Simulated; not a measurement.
# SnH2Cl2 (SMILES [Cl][SnH2][Cl]): PBE0/def2-SVPD (core potential)

Aim: the energy change on altering one bond length of SnH2Cl2 at PBE0/def2-SVPD (core potential), from 2 runs. 

Program for the calculation: unnamed code.

54 further runs of the same task are left out: 54 set aside as unsound or not needed.

## 1. The molecule

SnH2Cl2 has 5 atoms, charge 0, and is taken as a singlet. SMILES: `[Cl][SnH2][Cl]`. Geometry: relaxed at PBE0-D4/def2-TZVP.

Bond lengths: Cl1–Sn2 2.316 Å, Sn2–Cl3 2.316 Å, Sn2–H4 1.695 Å, Sn2–H5 1.695 Å. Angles: Cl1–Sn2–Cl3 106.5°, Cl1–Sn2–H4 107.8°, Cl1–Sn2–H5 107.8°, Cl3–Sn2–H4 107.8°, Cl3–Sn2–H5 107.8°, H4–Sn2–H5 118.6°.

## 2. The energy at PBE0/def2-SVPD (core potential)

job.yaml

```yaml
crystal:
  periodic: [false, false, false]
  atoms:
    - {symbol: Cl, position_ang: [-1.795300, -0.326200, 1.206500]}
    - {symbol: Sn, position_ang: [0.192400, -0.102900, 0.038600]}
    - {symbol: Cl, position_ang: [-0.250400, 1.295500, -1.753900]}
    - {symbol: H, position_ang: [0.602200, -1.626300, -0.582100]}
    - {symbol: H, position_ang: [1.301000, 0.686300, 1.049400]}
basis:
  gaussian:
    orbitals: def2-SVPD
hamiltonian:
  xc: {name: PBE0}
accuracy: high
output: {orbitals: {seedname: orbitals}}
```

Launch:

```bash
$ dft run job.yaml --threads 1 --pin off --max-ram 3480MiB --events-out events.jsonl --progress --plain --runs-dir runs
```

What it wrote:

```text
Warning: RAYON_NUM_THREADS=1 ignored (pool sized by the plan → 1); use --threads N
Functional definition: PBE0
  name "PBE0"
  parameter a = 0.25
  parameter kappa = 0.804
  parameter beta = 0.06672455060314922
  exchange = (1 - a)*pbe_x(kappa = kappa, mu = beta*pi^2/3) + a*exact_x
  correlation = pbe_c(beta = beta)
2112 factors; integrals over basis functions are off by at most 3.7e-9 eV
mean field evaluation 1: about -30894.5681 eV, gradient 1.9e1 eV
mean field evaluation 2: about -30894.1594 eV, gradient 2.3e1 eV
mean field evaluation 4: about -30895.5695 eV, gradient 4.2e-1 eV
mean field evaluation 8: about -30895.6326 eV, gradient 3.8e-2 eV
mean field evaluation 16: about -30895.6326 eV, gradient 2.4e-6 eV
mean field -30895.63257430 eV, -1135.3935552935 hartree, gradient 4.9e-8 eV, S^2 0.000000; 0 other end points of the search recorded, 0 dependent functions left out
reference -30895.63257721 eV, -1135.3935554005 hartree; 29, 29 occupied and 73, 73 virtual orbitals, 2112 factors
Total energy: -30895.63257721 eV, -1135.3935554005 hartree
```

Wall time 9.6 s (1 thread of Arm Neoverse V2, shared host); peak memory 0.38 GiB.

## 3. The distorted shape, same level

run.yaml

```yaml
crystal:
  periodic: [false, false, false]
  atoms:
    - {symbol: Cl, position_ang: [-1.662464, -0.745706, 1.744232]}
    - {symbol: Sn, position_ang: [0.325236, -0.522406, 0.576332]}
    - {symbol: Cl, position_ang: [-0.250400, 1.295500, -1.753900]}
    - {symbol: H, position_ang: [0.735036, -2.045806, -0.044368]}
    - {symbol: H, position_ang: [1.433836, 0.266794, 1.587132]}
basis:
  gaussian: {orbitals: def2-SVPD}
hamiltonian: {xc: pbe0}
output: {orbitals: {seedname: orbitals}}
accuracy: high
```

Launch:

```bash
$ dft run run.yaml --threads 1 --pin off --max-ram 3480MiB --events-out events.jsonl --progress --plain --runs-dir runs
```

What it wrote, cut to the lines that bear on the results:

```text
Warning: RAYON_NUM_THREADS=1 ignored (pool sized by the plan → 1); use --threads N
[... 7 set-up lines as earlier in the session ...]
2095 factors; integrals over basis functions are off by at most 3.1e-9 eV
mean field evaluation 1: about -30892.0330 eV, gradient 2.5e1 eV
mean field evaluation 2: about -30884.2827 eV, gradient 5.3e1 eV
mean field evaluation 4: about -30894.2238 eV, gradient 2.9e0 eV
mean field evaluation 8: about -30894.2942 eV, gradient 9.3e-2 eV
mean field evaluation 16: about -30894.2942 eV, gradient 1.8e-5 eV
mean field -30894.29423152 eV, -1135.3443721036 hartree, gradient 2.6e-8 eV, S^2 0.000000; 0 other end points of the search recorded, 0 dependent functions left out
reference -30894.29423456 eV, -1135.3443722154 hartree; 29, 29 occupied and 73, 73 virtual orbitals, 2095 factors
Total energy: -30894.29423456 eV, -1135.3443722154 hartree
```

It took 9.6 s on 1 thread of Arm Neoverse V2, shared host; peak memory 0.37 GiB.

## 4. Outcome

At PBE0/def2-SVPD (core potential):

```
                                                           quantity           value
                                          first shape: total energy  -1135.39356 Eh
                                           first shape: HOMO energy        -9.02 eV
                                           first shape: LUMO energy        -1.58 eV
                                         first shape: HOMO–LUMO gap         7.44 eV
                                      distorted shape: total energy  -1135.34437 Eh
                                       distorted shape: HOMO energy        -8.04 eV
                                       distorted shape: LUMO energy        -3.81 eV
                                     distorted shape: HOMO–LUMO gap         4.23 eV
energy change with the Sn2–Cl3 bond stretched from 2.316 to 3.011 Å        1.338 eV
```

In words: With the Sn2–Cl3 bond stretched from 2.316 to 3.011 Å the energy rises by 1.34 eV (31 kcal/mol). The first shape isn't relaxed at this level, so the change isn't measured from a minimum.
